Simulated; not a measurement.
Born–Oppenheimer molecular dynamics of a periodic cell of 15 atoms, V₂Cu₅Te₆Se₂ (host VCu3Te3Se, host structure R3m, one Cu atom removed), cell charge -1. It goes on from the last frame of an earlier run, with new velocities.

Level of theory: DFT PBE, scalar-relativistic, plane waves, PAW. Settings: cutoff 420 eV, k mesh 1x1x1, fermi-dirac smearing 0.05 eV, no spin polarisation.

* ensemble: NVT, Nosé–Hoover chain
* time step: 3 fs
* steps asked: 220
* set temperature: 650 K
* thermostat: time constant 100 fs, chain length 3
* seed: 409154

Frames 3 fs apart, positions in Å, forces in eV/Å.

Velocities at 30.0 fs (Å/ps):

```
V -0.33 0.89 0.56
Cu -3.03 -1.14 -1.11
Cu 0.41 1.40 -1.44
Cu 3.19 1.62 3.82
Te -2.09 -0.46 -2.34
Te -1.87 1.18 -0.05
Te -0.79 2.05 -0.60
Se 0.38 -0.03 -0.97
V 2.99 0.14 -0.61
Cu -0.70 -0.45 -5.68
Cu 3.69 1.46 2.01
Te -0.23 -0.37 2.62
Te 0.94 -3.10 -3.48
Te 2.85 1.59 3.11
Se -3.06 -4.42 4.13
```

```xyz
15
Lattice="-4.1234 -2.3806 6.9080 4.1234 -2.3806 6.9080 0.0000 4.7613 6.9080" Properties=species:S:1:pos:R:3:forces:R:3 time_fs=30.0 energy_less_start_eV=0.182 T=553
V 0.091 -0.009 0.041 0.02 -0.59 0.36
Cu -2.503 -0.866 8.491 0.18 0.57 0.69
Cu 1.716 -1.393 8.351 0.09 0.01 0.71
Cu 0.471 2.456 8.838 0.20 0.24 0.52
Te 1.046 2.286 6.536 -0.19 0.84 -1.10
Te 1.955 -1.911 5.925 0.28 0.22 -0.17
Te -2.373 -0.619 6.063 0.41 -0.53 -0.36
Se -0.179 0.084 2.383 0.07 0.25 -0.54
V -0.081 -0.108 10.314 -1.63 0.85 -0.06
Cu -1.657 1.559 12.098 -0.62 0.11 -0.33
Cu -0.540 -2.352 11.998 -0.04 -0.33 -0.27
Te -0.666 -2.353 9.286 0.78 -0.45 0.45
Te -1.774 1.687 9.387 -0.69 -0.76 1.03
Te 2.139 0.671 9.964 1.27 -0.20 -0.75
Se 0.040 -0.084 12.598 -0.14 -0.22 -0.20
15
Lattice="-4.1234 -2.3806 6.9080 4.1234 -2.3806 6.9080 0.0000 4.7613 6.9080" Properties=species:S:1:pos:R:3:forces:R:3 time_fs=33.0 energy_less_start_eV=0.184 T=552
V 0.090 -0.007 0.043 -0.02 -0.62 0.27
Cu -2.512 -0.869 8.488 0.25 0.57 0.69
Cu 1.718 -1.389 8.348 0.09 0.01 0.74
Cu 0.481 2.461 8.849 0.20 0.20 0.40
Te 1.039 2.285 6.528 -0.20 0.91 -0.98
Te 1.950 -1.907 5.925 0.32 0.22 -0.16
Te -2.376 -0.613 6.061 0.47 -0.57 -0.32
Se -0.178 0.084 2.380 0.04 0.26 -0.49
V -0.073 -0.107 10.313 -1.66 0.80 0.09
Cu -1.660 1.558 12.081 -0.61 0.07 -0.29
Cu -0.529 -2.348 12.004 -0.11 -0.39 -0.30
Te -0.667 -2.354 9.294 0.78 -0.41 0.41
Te -1.772 1.678 9.377 -0.64 -0.72 1.03
Te 2.147 0.676 9.973 1.23 -0.23 -0.74
Se 0.031 -0.098 12.610 -0.14 -0.10 -0.33
15
Lattice="-4.1234 -2.3806 6.9080 4.1234 -2.3806 6.9080 0.0000 4.7613 6.9080" Properties=species:S:1:pos:R:3:forces:R:3 time_fs=36.0 energy_less_start_eV=0.181 T=555
V 0.089 -0.006 0.046 -0.06 -0.63 0.16
Cu -2.521 -0.872 8.486 0.32 0.56 0.69
Cu 1.719 -1.384 8.345 0.08 0.01 0.76
Cu 0.491 2.466 8.862 0.20 0.16 0.28
Te 1.033 2.285 6.520 -0.21 0.97 -0.87
Te 1.944 -1.903 5.925 0.36 0.21 -0.15
Te -2.377 -0.607 6.059 0.52 -0.61 -0.28
Se -0.177 0.084 2.376 0.00 0.26 -0.44
V -0.069 -0.104 10.311 -1.62 0.74 0.22
Cu -1.663 1.556 12.063 -0.59 0.03 -0.25
Cu -0.518 -2.345 12.009 -0.19 -0.45 -0.33
Te -0.666 -2.355 9.302 0.78 -0.35 0.37
Te -1.769 1.668 9.367 -0.60 -0.67 1.02
Te 2.157 0.681 9.982 1.15 -0.27 -0.72
Se 0.022 -0.111 12.622 -0.14 0.04 -0.46
15
Lattice="-4.1234 -2.3806 6.9080 4.1234 -2.3806 6.9080 0.0000 4.7613 6.9080" Properties=species:S:1:pos:R:3:forces:R:3 time_fs=39.0 energy_less_start_eV=0.176 T=559
V 0.088 -0.006 0.049 -0.09 -0.62 0.04
Cu -2.529 -0.873 8.485 0.39 0.56 0.67
Cu 1.721 -1.380 8.343 0.08 0.00 0.78
Cu 0.501 2.471 8.874 0.20 0.11 0.17
Te 1.026 2.285 6.511 -0.22 1.02 -0.75
Te 1.939 -1.900 5.924 0.39 0.20 -0.13
Te -2.379 -0.602 6.056 0.57 -0.65 -0.23
Se -0.175 0.085 2.372 -0.04 0.25 -0.37
V -0.067 -0.100 10.309 -1.53 0.66 0.33
Cu -1.667 1.555 12.045 -0.56 0.00 -0.21
Cu -0.508 -2.341 12.014 -0.27 -0.51 -0.37
Te -0.666 -2.357 9.311 0.78 -0.29 0.34
Te -1.768 1.657 9.359 -0.57 -0.61 1.00
Te 2.168 0.685 9.990 1.02 -0.31 -0.70
Se 0.012 -0.125 12.633 -0.15 0.19 -0.57
15
Lattice="-4.1234 -2.3806 6.9080 4.1234 -2.3806 6.9080 0.0000 4.7613 6.9080" Properties=species:S:1:pos:R:3:forces:R:3 time_fs=42.0 energy_less_start_eV=0.168 T=565
V 0.087 -0.007 0.051 -0.12 -0.60 -0.08
Cu -2.537 -0.874 8.485 0.46 0.54 0.64
Cu 1.722 -1.376 8.342 0.08 0.00 0.79
Cu 0.512 2.477 8.888 0.19 0.06 0.06
Te 1.019 2.286 6.502 -0.22 1.06 -0.64
Te 1.934 -1.895 5.924 0.42 0.19 -0.10
Te -2.380 -0.598 6.054 0.61 -0.69 -0.17
Se -0.174 0.085 2.368 -0.07 0.24 -0.30
V -0.067 -0.096 10.309 -1.39 0.58 0.42
Cu -1.672 1.554 12.027 -0.54 -0.03 -0.16
Cu -0.497 -2.339 12.018 -0.35 -0.57 -0.41
Te -0.665 -2.359 9.320 0.76 -0.22 0.30
Te -1.766 1.646 9.351 -0.54 -0.53 0.98
Te 2.179 0.689 9.998 0.86 -0.36 -0.67
Se 0.002 -0.138 12.644 -0.15 0.34 -0.66
15
Lattice="-4.1234 -2.3806 6.9080 4.1234 -2.3806 6.9080 0.0000 4.7613 6.9080" Properties=species:S:1:pos:R:3:forces:R:3 time_fs=45.0 energy_less_start_eV=0.161 T=570
V 0.085 -0.009 0.054 -0.14 -0.57 -0.20
Cu -2.544 -0.874 8.486 0.53 0.53 0.61
Cu 1.724 -1.371 8.342 0.07 0.00 0.79
Cu 0.523 2.483 8.901 0.17 0.00 -0.04
Te 1.012 2.288 6.493 -0.22 1.10 -0.53
Te 1.930 -1.891 5.923 0.45 0.17 -0.07
Te -2.381 -0.593 6.051 0.65 -0.74 -0.11
Se -0.173 0.086 2.362 -0.11 0.23 -0.22
V -0.070 -0.090 10.309 -1.19 0.48 0.49
Cu -1.678 1.553 12.008 -0.52 -0.06 -0.11
Cu -0.488 -2.338 12.022 -0.42 -0.64 -0.45
Te -0.663 -2.361 9.329 0.74 -0.15 0.27
Te -1.765 1.635 9.343 -0.52 -0.44 0.94
Te 2.191 0.693 10.005 0.67 -0.41 -0.63
Se -0.008 -0.151 12.654 -0.16 0.49 -0.73
15
Lattice="-4.1234 -2.3806 6.9080 4.1234 -2.3806 6.9080 0.0000 4.7613 6.9080" Properties=species:S:1:pos:R:3:forces:R:3 time_fs=48.0 energy_less_start_eV=0.156 T=575
V 0.084 -0.012 0.056 -0.15 -0.52 -0.32
Cu -2.550 -0.873 8.488 0.59 0.51 0.57
Cu 1.726 -1.367 8.344 0.07 0.00 0.79
Cu 0.534 2.489 8.914 0.16 -0.05 -0.13
Te 1.005 2.290 6.483 -0.22 1.12 -0.42
Te 1.926 -1.887 5.922 0.47 0.16 -0.04
Te -2.381 -0.590 6.048 0.69 -0.78 -0.05
Se -0.172 0.088 2.357 -0.15 0.22 -0.14
V -0.075 -0.083 10.309 -0.97 0.36 0.54
Cu -1.684 1.552 11.989 -0.50 -0.08 -0.05
Cu -0.478 -2.337 12.026 -0.50 -0.70 -0.49
Te -0.661 -2.363 9.338 0.72 -0.08 0.23
Te -1.765 1.623 9.336 -0.51 -0.34 0.89
Te 2.204 0.697 10.012 0.46 -0.46 -0.59
Se -0.018 -0.163 12.664 -0.17 0.63 -0.79
15
Lattice="-4.1234 -2.3806 6.9080 4.1234 -2.3806 6.9080 0.0000 4.7613 6.9080" Properties=species:S:1:pos:R:3:forces:R:3 time_fs=51.0 energy_less_start_eV=0.154 T=578
V 0.082 -0.016 0.058 -0.15 -0.45 -0.43
Cu -2.555 -0.872 8.490 0.65 0.48 0.52
Cu 1.728 -1.363 8.346 0.06 -0.01 0.78
Cu 0.545 2.494 8.927 0.14 -0.10 -0.21
Te 0.998 2.293 6.472 -0.22 1.13 -0.32
Te 1.922 -1.883 5.922 0.49 0.14 0.00
Te -2.381 -0.586 6.046 0.72 -0.83 0.02
Se -0.171 0.090 2.352 -0.19 0.20 -0.06
V -0.082 -0.075 10.311 -0.71 0.23 0.58
Cu -1.691 1.550 11.971 -0.48 -0.09 0.01
Cu -0.470 -2.337 12.028 -0.56 -0.76 -0.52
Te -0.658 -2.366 9.347 0.69 -0.01 0.20
Te -1.764 1.611 9.330 -0.50 -0.22 0.84
Te 2.216 0.700 10.018 0.24 -0.50 -0.56
Se -0.028 -0.175 12.672 -0.18 0.77 -0.83
15
Lattice="-4.1234 -2.3806 6.9080 4.1234 -2.3806 6.9080 0.0000 4.7613 6.9080" Properties=species:S:1:pos:R:3:forces:R:3 time_fs=54.0 energy_less_start_eV=0.155 T=579
V 0.079 -0.020 0.059 -0.14 -0.37 -0.53
Cu -2.560 -0.870 8.493 0.70 0.45 0.46
Cu 1.730 -1.359 8.350 0.06 -0.01 0.76
Cu 0.557 2.500 8.939 0.12 -0.15 -0.28
Te 0.991 2.297 6.462 -0.21 1.13 -0.23
Te 1.918 -1.878 5.921 0.50 0.13 0.04
Te -2.380 -0.584 6.043 0.74 -0.87 0.08
Se -0.171 0.091 2.346 -0.22 0.18 0.01
V -0.090 -0.068 10.313 -0.45 0.09 0.60
Cu -1.699 1.549 11.952 -0.46 -0.10 0.07
Cu -0.462 -2.338 12.030 -0.62 -0.80 -0.55
Te -0.655 -2.368 9.357 0.66 0.06 0.17
Te -1.764 1.599 9.325 -0.50 -0.10 0.78
Te 2.229 0.703 10.024 0.02 -0.54 -0.52
Se -0.039 -0.186 12.680 -0.19 0.90 -0.85
15
Lattice="-4.1234 -2.3806 6.9080 4.1234 -2.3806 6.9080 0.0000 4.7613 6.9080" Properties=species:S:1:pos:R:3:forces:R:3 time_fs=57.0 energy_less_start_eV=0.161 T=578
V 0.077 -0.026 0.059 -0.12 -0.28 -0.61
Cu -2.564 -0.867 8.497 0.74 0.41 0.40
Cu 1.732 -1.355 8.354 0.05 -0.01 0.74
Cu 0.569 2.505 8.952 0.09 -0.20 -0.34
Te 0.983 2.302 6.451 -0.21 1.12 -0.15
Te 1.915 -1.873 5.920 0.50 0.11 0.08
Te -2.379 -0.581 6.040 0.75 -0.90 0.14
Se -0.170 0.094 2.341 -0.24 0.16 0.08
V -0.099 -0.060 10.317 -0.17 -0.07 0.60
Cu -1.708 1.547 11.933 -0.44 -0.10 0.14
Cu -0.455 -2.341 12.032 -0.67 -0.84 -0.58
Te -0.651 -2.370 9.367 0.63 0.13 0.14
Te -1.765 1.587 9.320 -0.51 0.03 0.70
Te 2.242 0.706 10.030 -0.19 -0.57 -0.48
Se -0.050 -0.196 12.686 -0.20 1.02 -0.86
15
Lattice="-4.1234 -2.3806 6.9080 4.1234 -2.3806 6.9080 0.0000 4.7613 6.9080" Properties=species:S:1:pos:R:3:forces:R:3 time_fs=60.0 energy_less_start_eV=0.170 T=575
V 0.074 -0.032 0.059 -0.10 -0.18 -0.67
Cu -2.567 -0.864 8.501 0.77 0.37 0.34
Cu 1.734 -1.350 8.360 0.05 -0.02 0.71
Cu 0.580 2.510 8.964 0.07 -0.24 -0.40
Te 0.975 2.307 6.440 -0.20 1.09 -0.08
Te 1.912 -1.869 5.920 0.50 0.09 0.12
Te -2.378 -0.580 6.038 0.75 -0.94 0.19
Se -0.170 0.096 2.335 -0.26 0.14 0.13
V -0.107 -0.052 10.322 0.10 -0.23 0.60
Cu -1.716 1.545 11.914 -0.43 -0.10 0.21
Cu -0.449 -2.344 12.032 -0.70 -0.87 -0.59
Te -0.647 -2.372 9.376 0.59 0.20 0.10
Te -1.765 1.575 9.315 -0.52 0.17 0.62
Te 2.255 0.708 10.035 -0.39 -0.60 -0.44
Se -0.061 -0.205 12.692 -0.21 1.11 -0.86
15
Lattice="-4.1234 -2.3806 6.9080 4.1234 -2.3806 6.9080 0.0000 4.7613 6.9080" Properties=species:S:1:pos:R:3:forces:R:3 time_fs=63.0 energy_less_start_eV=0.182 T=572
V 0.071 -0.038 0.057 -0.08 -0.06 -0.71
Cu -2.568 -0.860 8.506 0.79 0.31 0.28
Cu 1.736 -1.346 8.367 0.04 -0.03 0.68
Cu 0.592 2.515 8.975 0.04 -0.27 -0.44
Te 0.967 2.313 6.429 -0.19 1.05 -0.01
Te 1.909 -1.864 5.919 0.49 0.07 0.16
Te -2.375 -0.579 6.035 0.74 -0.96 0.24
Se -0.170 0.098 2.330 -0.28 0.11 0.17
V -0.116 -0.044 10.328 0.35 -0.40 0.58
Cu -1.726 1.543 11.896 -0.42 -0.09 0.29
Cu -0.444 -2.349 12.032 -0.73 -0.88 -0.60
Te -0.642 -2.374 9.386 0.55 0.26 0.07
Te -1.766 1.563 9.311 -0.54 0.31 0.54
Te 2.268 0.710 10.040 -0.57 -0.62 -0.40
Se -0.072 -0.212 12.697 -0.22 1.19 -0.84
```

Of the whole run (660 fs, mean temperature of the second half 553 K): The conserved energy stayed within 0.13 meV per atom of its start (net change 0.022 meV per atom), so the integration is sound. The mean temperature of the second half is 15 % below the set value. A run of 0.66 ps of so small a system gives no equilibrium averages. Limits of this set-up: coarse k mesh, magnetic elements without spin, charged cell in a uniform background, uncorrected.

Time of the run: 18 min on 1 thread of Intel(R) Xeon(R) Platinum 8259CL CPU @ 2.50GHz (Skylake/Cascade Lake), on a shared host, peak memory 0.74 GiB.
